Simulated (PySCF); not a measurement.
# C₆H₉BO₂: a tour of settings, part 2 of 2

PySCF 2.14.0. Atoms count from 0.

## Step 4: Spin-spin couplings: CAM-B3LYP/def2-SVPD

Job settings and geometry (Å):

```
{"job": {"kind": "j", "xc": "CAM-B3LYP", "basis": "def2-SVPD", "scf": {"guess": "vsap"}}, "charge": 0, "multiplicity": 1}
C      3.539634     0.539028    -1.273170
C      2.406755    -0.099902    -0.642105
C      1.468238    -0.638960    -0.113266
B      0.259426    -1.317277     0.532245
O      0.431585    -2.489901     1.185928
O     -1.005245    -0.805794     0.490427
C     -1.345861     0.387221    -0.133174
C     -2.711551     0.940625     0.131837
C     -2.387262     0.355377    -1.213465
H      4.169851     1.005819    -0.516526
H      3.200360     1.302635    -1.973074
H      4.129245    -0.201492    -1.812974
H     -0.379656    -2.839978     1.554766
H     -0.512705     1.075322    -0.246371
H     -2.824796     2.009376     0.223031
H     -3.358094     0.368859     0.778548
H     -2.270140     1.017938    -2.056516
H     -2.818544    -0.602579    -1.457316
```

With the program's defaults for keys left out, this is: CAM-B3LYP/def2-SVPD indirect spin-spin coupling, non-relativistic, gas phase.

Output:

```text
final grid: 149224 points
cycle   1  E = -393.0375961012  dE =  1.379e+01  |g| = 5.607e+00  |ddm| = 1.492e+03
cycle   2  E = -319.4075721029  dE =  7.363e+01  |g| = 1.477e+01  |ddm| = 1.478e+03
cycle   3  E = -384.4147975423  dE = -6.501e+01  |g| = 7.029e+00  |ddm| = 7.404e+01
cycle   4  E = -407.2176551287  dE = -2.280e+01  |g| = 2.691e+00  |ddm| = 1.281e+01
cycle   5  E = -408.5425230542  dE = -1.325e+00  |g| = 1.174e+00  |ddm| = 6.297e+00
cycle   6  E = -408.8383702998  dE = -2.958e-01  |g| = 5.183e-01  |ddm| = 2.698e+00
cycle   7  E = -408.8956337305  dE = -5.726e-02  |g| = 1.240e-01  |ddm| = 1.179e+00
cycle   8  E = -408.9010150934  dE = -5.381e-03  |g| = 6.647e-02  |ddm| = 5.657e-01
cycle   9  E = -408.9018505004  dE = -8.354e-04  |g| = 2.955e-02  |ddm| = 1.395e-01
cycle  10  E = -408.9020116044  dE = -1.611e-04  |g| = 6.098e-03  |ddm| = 5.451e-02
cycle  11  E = -408.9020197305  dE = -8.126e-06  |g| = 1.933e-03  |ddm| = 2.229e-02
cycle  12  E = -408.9020207097  dE = -9.792e-07  |g| = 3.551e-04  |ddm| = 9.602e-03
cycle  13  E = -408.9020207541  dE = -4.438e-08  |g| = 1.484e-04  |ddm| = 3.603e-03
cycle  14  E = -408.9020207602  dE = -6.122e-09  |g| = 4.278e-05  |ddm| = 4.093e-04
cycle  15  E = -408.9020207609  dE = -7.185e-10  |g| = 1.763e-05  |ddm| = 1.530e-04
converged SCF energy = -408.9020207609

Indirect spin-spin couplings (Hz)
  i      j    bonds     total        FC       PSO       DSO        SD
  0 C    3 B    3      3.209     3.116     0.101    -0.048     0.040
  0 C    9 H    1    166.041   164.409     1.047     0.586         -
  0 C   10 H    1    167.023   165.384     1.051     0.588         -
  0 C   11 H    1    166.531   164.907     1.040     0.584         -
  0 C   12 H    5     -0.157    -0.071     0.205    -0.291         -
  1 C    3 B    2     32.353    30.550     1.385    -0.081     0.499
  1 C    9 H    2    -17.914   -17.701    -0.041    -0.173         -
  1 C   10 H    2    -17.452   -17.180    -0.095    -0.176         -
  1 C   11 H    2    -17.640   -17.404    -0.062    -0.174         -
  1 C   12 H    4      1.539     1.569     0.449    -0.479         -
  2 C    3 B    1    224.209   224.969    -1.360     0.388     0.212
  2 C    9 H    3      7.418     7.280     0.531    -0.392         -
  2 C   10 H    3      8.452     8.305     0.541    -0.394         -
  2 C   11 H    3      7.736     7.601     0.528    -0.392         -
  2 C   12 H    3      9.267     9.469     0.389    -0.591         -
  3 B    4 O    1    -42.424   -46.220     4.075    -0.149    -0.130
  3 B    5 O    1    -41.886   -45.642     4.058    -0.197    -0.104
  3 B    6 C    2      2.433     2.553    -0.105    -0.018     0.003
  3 B    7 C    3      5.142     5.133     0.062    -0.099     0.046
  3 B    8 C    3      0.033     0.058     0.031    -0.060     0.003
  3 B    9 H    4     -2.140    -2.126     0.130    -0.156     0.012
  3 B   10 H    4     -2.320    -2.310     0.136    -0.158     0.012
  3 B   11 H    4     -2.201    -2.188     0.131    -0.154     0.011
  3 B   12 H    2     -5.147    -3.808    -0.422    -0.836    -0.080
  3 B   13 H    3      2.818     2.933    -0.335     0.227    -0.007
  3 B   15 H    4     -0.160    -0.101     0.241    -0.315     0.014
  3 B   16 H    4     -0.240    -0.134     0.174    -0.275    -0.005
  4 O    9 H    5     -0.553    -0.572    -0.044     0.064         -
  4 O   10 H    5     -1.629    -1.644    -0.084     0.099         -
  4 O   11 H    5     -1.251    -1.269    -0.031     0.049         -
  4 O   12 H    1   -107.313   -96.328   -10.594    -0.391         -
  5 O    9 H    5     -0.419    -0.454    -0.044     0.079         -
  5 O   10 H    5     -0.440    -0.486    -0.009     0.055         -
  5 O   11 H    5     -0.390    -0.416    -0.062     0.088         -
  5 O   12 H    3     -1.657    -2.051     0.525    -0.131         -
  5 O   13 H    2     -2.591    -2.231    -0.450     0.091         -
  5 O   14 H    3     -2.868    -2.968    -0.116     0.216         -
  5 O   15 H    3     -5.447    -5.320    -0.040    -0.087         -
  5 O   16 H    3     -1.453    -1.569    -0.105     0.222         -
  5 O   17 H    3     -5.498    -5.371    -0.052    -0.075         -
  6 C   10 H    6      0.513     0.503    -0.054     0.064         -
  6 C   11 H    6      0.292     0.321     0.064    -0.094         -
  6 C   12 H    4     -0.180    -0.066     0.179    -0.293         -
  6 C   13 H    1    226.907   225.851    -0.223     1.278         -
  6 C   14 H    2     -2.002    -2.022     0.225    -0.205         -
  6 C   15 H    2     -5.822    -5.775     0.148    -0.196         -
  6 C   16 H    2     -2.200    -2.228     0.223    -0.195         -
  6 C   17 H    2     -5.560    -5.518     0.148    -0.189         -
  7 C   13 H    2     -1.427    -1.325     0.168    -0.269         -
  7 C   14 H    1    203.120   201.597     0.681     0.842         -
  7 C   15 H    1    201.432   199.942     0.612     0.878         -
  7 C   16 H    2     -4.694    -4.762     0.418    -0.350         -
  7 C   17 H    2     -4.346    -4.379     0.348    -0.315         -
  8 C   13 H    2     -1.329    -1.229     0.149    -0.249         -
  8 C   14 H    2     -4.772    -4.843     0.422    -0.351         -
  8 C   15 H    2     -4.508    -4.542     0.348    -0.314         -
  8 C   16 H    1    200.896   199.368     0.679     0.848         -
  8 C   17 H    1    200.343   198.847     0.612     0.884         -
  9 H   10 H    2    -14.917   -14.346     2.304    -2.875         -
  9 H   11 H    2    -15.321   -14.756     2.303    -2.868         -
  9 H   12 H    6     -0.367    -0.087     0.713    -0.994         -
  9 H   17 H    8     -0.161    -0.004     0.425    -0.583         -
 10 H   11 H    2    -14.537   -13.961     2.304    -2.880         -
 10 H   13 H    7      0.198     0.010    -0.633     0.821         -
 12 H   13 H    5     -0.449    -0.031     1.036    -1.454         -
 12 H   14 H    6     -0.195     0.018     0.595    -0.808         -
 12 H   16 H    6     -0.259    -0.004     0.701    -0.956         -
 13 H   14 H    3      4.972     4.960     0.167    -0.155         -
 13 H   15 H    3      1.422     2.214     1.855    -2.647         -
 13 H   16 H    3      4.771     4.736     0.114    -0.078         -
 13 H   17 H    3      1.200     1.977     1.823    -2.599         -
 14 H   15 H    2     -8.172    -7.537     2.328    -2.963         -
 14 H   16 H    3      7.654     7.690     0.436    -0.472         -
 14 H   17 H    3      4.393     5.138     2.021    -2.766         -
 15 H   16 H    3      4.547     5.294     2.023    -2.770         -
 15 H   17 H    3      8.257     8.221     0.253    -0.217         -
 16 H   17 H    2     -8.004    -7.379     2.310    -2.935         -
```

Run time: 2.2 min. Hardware: 1 thread of Intel Xeon Platinum 8259CL at 2.50GHz, shared host; peak memory 1.2 GiB.

This basis has no tight s functions, so the Fermi-contact terms are rough.

In short: J(C6,H13) 226.9 Hz, J(C2,B3) 224.2 Hz, J(C7,H14) 202.0 Hz (means over like pairs).

## Step 5: Shielding tensors: PBE0/pcseg-1

Same as in step 4 but for these lines:

```diff
@@ -1,2 +1,2 @@
-{"job": {"kind": "j", "xc": "CAM-B3LYP", "basis": "def2-SVPD", "scf": {"guess": "vsap"}}, "charge": 0, "multiplicity": 1}
+{"job": {"kind": "nmr", "xc": "PBE0", "basis": "pcseg-1", "pop": false}, "charge": 0, "multiplicity": 1}
 C      3.539634     0.539028    -1.273170
```

Method: GIAO PBE0/pcseg-1 NMR shielding, non-relativistic, gas phase.

Output:

```text
coarse grid: 15360 points
cycle   1  E = -408.6172633170  dE =  1.440e+00  |g| = 7.684e-01  |ddm| = 4.587e+00
cycle   2  E = -408.5242382208  dE =  9.303e-02  |g| = 1.045e+00  |ddm| = 1.390e+00
cycle   3  E = -408.7337500264  dE = -2.095e-01  |g| = 1.542e-01  |ddm| = 8.557e-01
cycle   4  E = -408.7385202348  dE = -4.770e-03  |g| = 7.615e-02  |ddm| = 1.882e-01
cycle   5  E = -408.7398358698  dE = -1.316e-03  |g| = 2.295e-02  |ddm| = 7.557e-02
cycle   6  E = -408.7399648642  dE = -1.290e-04  |g| = 3.454e-03  |ddm| = 2.516e-02
cycle   7  E = -408.7399674107  dE = -2.546e-06  |g| = 1.065e-03  |ddm| = 4.058e-03
final grid: 149224 points
cycle   8  E = -408.8130227655  dE = -3.831e-05  |g| = 1.058e-02  |ddm| = 4.141e-02
cycle   9  E = -408.8130027162  dE =  2.005e-05  |g| = 1.473e-02  |ddm| = 2.079e-02
cycle  10  E = -408.8130474678  dE = -4.475e-05  |g| = 1.598e-03  |ddm| = 1.171e-02
cycle  11  E = -408.8130480231  dE = -5.553e-07  |g| = 4.717e-04  |ddm| = 1.727e-03
cycle  12  E = -408.8130480692  dE = -4.606e-08  |g| = 1.921e-04  |ddm| = 4.943e-04
cycle  13  E = -408.8130480774  dE = -8.196e-09  |g| = 5.307e-05  |ddm| = 1.906e-04
cycle  14  E = -408.8130480780  dE = -6.173e-10  |g| = 1.448e-05  |ddm| = 5.687e-05
converged SCF energy = -408.8130480780

GIAO shielding tensors (ppm)
atom      isotropic    diamagn.    paramagn.     s11        s22        s33       span
  0 C      190.214     252.186     -61.972    181.162    182.049    207.430     26.268
  1 C       91.770     271.873    -180.103      4.139     14.377    256.793    252.655
  2 C      116.843     262.773    -145.930     37.571     42.828    270.130    232.559
  3 B       87.579     203.623    -116.044     80.400     87.684     94.652     14.252
  4 O      222.090     382.993    -160.903    116.780    264.430    285.059    168.279
  5 O      200.208     395.583    -195.375     83.378    242.928    274.319    190.941
  6 C      143.071     239.104     -96.033     97.491    118.568    213.153    115.662
  7 C      186.964     256.860     -69.896    157.299    184.946    218.646     61.347
  8 C      186.582     256.067     -69.485    155.399    184.886    219.460     64.060
  9 H       29.707      27.388       2.319     24.778     27.916     36.427     11.649
 10 H       29.748      30.802      -1.054     24.517     28.688     36.039     11.521
 11 H       29.673      25.497       4.177     24.678     27.835     36.506     11.828
 12 H       28.104      32.051      -3.946     22.114     25.023     37.176     15.063
 13 H       27.740      32.933      -5.193     21.375     29.075     32.770     11.395
 14 H       31.299      31.620      -0.322     25.548     27.336     41.012     15.464
 15 H       31.112      31.706      -0.594     25.896     28.392     39.049     13.153
 16 H       31.396      32.173      -0.776     26.132     27.202     40.854     14.721
 17 H       31.296      32.074      -0.778     26.580     28.403     38.903     12.323
```

Run time: 30 s. Hardware: 1 thread of Intel Xeon Platinum 8259CL at 2.50GHz, shared host; peak memory 0.78 GiB.

Shifts follow as δ = σ(reference) − σ, with reference shieldings (ppm) from runs at the same level and on the same kind of geometry: ¹H TMS 31.87, ¹³C TMS 197.0, ¹⁷O H2O 339.5, ¹¹B BF3·OEt2 106.4. The references are single molecules in the gas phase, so shifts against H2O, NH3, PH3, H3PO4 or CFCl3 are not on the usual liquid scales and can be off by tens of ppm. Atoms listed in one row are averaged.

| atoms | environment | σ (ppm) | δ (ppm) |
| --- | --- | --- | --- |
| C1 | alkyne carbon | 91.8 | 105.2 |
| C2 | alkyne carbon | 116.8 | 80.1 |
| C6 | three-membered-ring carbon | 143.1 | 53.9 |
| C7, C8 | three-membered-ring carbon | 186.8 | 10.2 |
| C0 | propargylic methyl carbon | 190.2 | 6.7 |
| H13 | hydrogen on a three-membered-ring carbon | 27.74 | 4.13 |
| H12 | hydrogen on an oxygen bonded to B | 28.10 | 3.77 |
| H9, H10, H11 | hydrogen on a propargylic methyl carbon | 29.71 | 2.16 |
| H15, H17 | hydrogen on a three-membered-ring carbon | 31.20 | 0.67 |
| H14, H16 | hydrogen on a three-membered-ring carbon | 31.35 | 0.53 |
| B3 | boron bonded to C, 2 O | 87.6 | 18.9 |
| O5 | oxygen bonded to C, B | 200.2 | 139.3 |
| O4 | oxygen bonded to B, H | 222.1 | 117.5 |

Ring of atoms C6, C7, C8: NICS(0) -40.0, NICS(1) -8.2, NICS(1)zz -20.1 ppm (means of both faces; NICS(1) differs between them: -9.4 and -7.0). The ring holds saturated atoms, so no π current runs round it: these values come from its σ bonds, any local π bonds and neighbouring rings, and say nothing of aromaticity.

The two faces differ (NICS(1)zz -23.4 and -16.7 ppm, in the same order).

In rings of three or four atoms NICS is ruled by the nearby σ bonds, so it says little on aromaticity.

## Step 6: Shielding tensors: KT3/STO-3G

Same as in step 5 but for these lines:

```diff
@@ -1,2 +1,2 @@
-{"job": {"kind": "nmr", "xc": "PBE0", "basis": "pcseg-1", "pop": false}, "charge": 0, "multiplicity": 1}
+{"job": {"kind": "nmr", "xc": "KT3", "basis": "STO-3G", "pop": false, "grid": 4, "scf": {"level_shift": 0.3}}, "charge": 0, "multiplicity": 1}
 C      3.539634     0.539028    -1.273170
```

With the program's defaults for keys left out, this is: GIAO KT3/STO-3G NMR shielding, non-relativistic, gas phase.

Output:

```text
final grid: 397648 points
cycle   1  E = -410.3065850405  dE =  1.510e+00  |g| = 6.911e-01  |ddm| = 5.591e+00
cycle   2  E = -410.4189875106  dE = -1.124e-01  |g| = 5.018e-01  |ddm| = 1.510e+00
cycle   3  E = -410.4791072805  dE = -6.012e-02  |g| = 1.657e-01  |ddm| = 4.034e-01
cycle   4  E = -410.4857663973  dE = -6.659e-03  |g| = 7.147e-02  |ddm| = 1.573e-01
cycle   5  E = -410.4872185299  dE = -1.452e-03  |g| = 2.038e-02  |ddm| = 6.198e-02
cycle   6  E = -410.4873551601  dE = -1.366e-04  |g| = 6.503e-03  |ddm| = 2.031e-02
cycle   7  E = -410.4873723614  dE = -1.720e-05  |g| = 1.917e-03  |ddm| = 7.896e-03
cycle   8  E = -410.4873742190  dE = -1.858e-06  |g| = 8.691e-04  |ddm| = 3.000e-03
cycle   9  E = -410.4873745854  dE = -3.664e-07  |g| = 4.437e-04  |ddm| = 1.240e-03
cycle  10  E = -410.4873746709  dE = -8.549e-08  |g| = 2.506e-04  |ddm| = 5.475e-04
cycle  11  E = -410.4873746945  dE = -2.355e-08  |g| = 1.326e-04  |ddm| = 2.677e-04
cycle  12  E = -410.4873747013  dE = -6.838e-09  |g| = 6.421e-05  |ddm| = 1.477e-04
cycle  13  E = -410.4873747030  dE = -1.703e-09  |g| = 3.356e-05  |ddm| = 7.185e-05
cycle  14  E = -410.4873747035  dE = -4.645e-10  |g| = 1.805e-05  |ddm| = 3.729e-05
level shift removed, Fock matrix diagonalised once more
converged SCF energy = -410.4873747035

GIAO shielding tensors (ppm)
atom      isotropic    diamagn.    paramagn.     s11        s22        s33       span
  0 C      216.528     245.079     -28.551    209.961    210.253    229.369     19.408
  1 C      157.552     268.783    -111.232    106.639    109.405    256.610    149.971
  2 C      168.126     267.780     -99.654    115.608    118.508    270.262    154.654
  3 B      115.269     203.567     -88.298    100.847    121.486    123.474     22.627
  4 O      271.831     375.888    -104.057    172.091    274.451    368.952    196.861
  5 O      279.364     378.206     -98.842    134.468    312.282    391.341    256.874
  6 C      182.931     248.334     -65.403    145.332    165.458    238.004     92.672
  7 C      216.876     256.332     -39.456    194.879    214.786    240.964     46.085
  8 C      217.105     255.275     -38.171    194.200    215.315    241.799     47.599
  9 H       31.567      29.420       2.147     26.725     28.880     39.095     12.370
 10 H       31.617      31.302       0.315     26.516     29.621     38.715     12.199
 11 H       31.530      28.374       3.156     26.581     28.851     39.157     12.576
 12 H       29.284      29.666      -0.383     25.838     26.293     35.719      9.881
 13 H       30.259      36.404      -6.145     23.512     30.636     36.628     13.116
 14 H       32.349      31.998       0.351     26.595     28.701     41.751     15.157
 15 H       32.149      31.732       0.417     26.346     29.433     40.668     14.322
 16 H       32.370      32.542      -0.172     26.977     28.624     41.508     14.531
 17 H       32.341      32.133       0.208     26.922     29.361     40.740     13.818
```

Wall time 42 s (1 thread of Intel Xeon Platinum 8259CL at 2.50GHz, shared host); peak memory 0.47 GiB.

In short: δ C1 72.1, C2 61.5, C6 46.7, C0 13.1, H12 3.78, H13 2.81 ppm.

## Step 7: Side by side: spin-spin couplings

Couplings (Hz), each a mean over the pairs like the one named, with basis size and wall time:

| run | C6–H13 | C7–H15 | C7–H14 | C2–B3 | C0–H9 | O4–H12 | C1–B3 | functions | time |
| --- | --- | --- | --- | --- | --- | --- | --- | --- | --- |
| HCTH407/pcseg-1 | 169.7 | 155.7 | 154.2 | 154.9 | 136.7 | -77.0 | 26.7 | 171 | 63 s |
| PBE0/6-31G | 186.3 | 171.5 | 167.8 | 150.3 | 152.1 | -71.2 | 23.3 | 99 | 24 s |
| CAM-B3LYP/def2-SVPD | 226.9 | 200.9 | 202.0 | 224.2 | 166.5 | -107.3 | 32.4 | 258 | 2.2 min |

## Step 8: Comparing the runs: NMR shifts

Shifts (ppm) of some atoms, chosen among heavy atoms and hydrogens apart, means over like atoms, with basis size and wall time:

| run | C1 | C2 | C6 | H13 | H9 | O5 | O4 | functions | time |
| --- | --- | --- | --- | --- | --- | --- | --- | --- | --- |
| PBE0/pcseg-1 | 105.2 | 80.1 | 53.9 | 4.13 | 2.16 | 139.3 | 117.5 | 171 | 30 s |
| KT3/STO-3G | 72.1 | 61.5 | 46.7 | 2.81 | 1.50 | 50.2 | 57.8 | 54 | 42 s |

## Step 9: Results

This closing draws on all 2 parts.

| quantity | value |
| --- | --- |
| largest coupling of the table (HCTH407/pcseg-1) | ¹J(C,H) C6–H13, 169.7 Hz |
| ¹³C shifts against TMS (PBE0/pcseg-1, means over atoms taken as alike) | 105.2, 80.1, 53.9, 10.2, 6.7 ppm |
| ¹H shifts against TMS (PBE0/pcseg-1, means over atoms taken as alike) | 4.13, 3.77, 2.16, 0.67, 0.53 ppm |
| ¹¹B shifts against BF3·OEt2 (PBE0/pcseg-1) | 18.9 ppm |
| ¹⁷O shifts against H2O (PBE0/pcseg-1) | 139.3, 117.5 ppm |
| range of J(C6,H13), mean over like pairs | 169.7 to 226.9 Hz |
| range of the shift of O5 | 50.2 to 139.3 ppm |
| property runs in this session | 5, of which 0 failed and 1 gave unsound results |

Single values in the summary come from the first sound run of each kind (HCTH407/pcseg-1; PBE0/pcseg-1), which need not be the best level. In the run at HCTH407/pcseg-1, the largest coupling of the table is C6–H13, 169.7 Hz, of which the Fermi-contact term gives 168.8 Hz. Couplings across rotatable bonds belong to this one conformer; where others are populated, the observed values are averages. At PBE0/pcseg-1: The largest span, 253 ppm, is at C1, where the paramagnetic term is -180 ppm. The coupling C6–H13, as a mean over pairs of its kind, runs from 169.7 Hz (HCTH407/pcseg-1) to 226.9 Hz (CAM-B3LYP/def2-SVPD). Among the atoms with a shift in every run: In ppm, O5 moves most: its shift spreads over 89.1 ppm, from 50.2 (KT3/STO-3G) to 139.3 (PBE0/pcseg-1). A minimal basis is unusable for shieldings, so that end is no result. Couplings from bases without tight functions are rough.
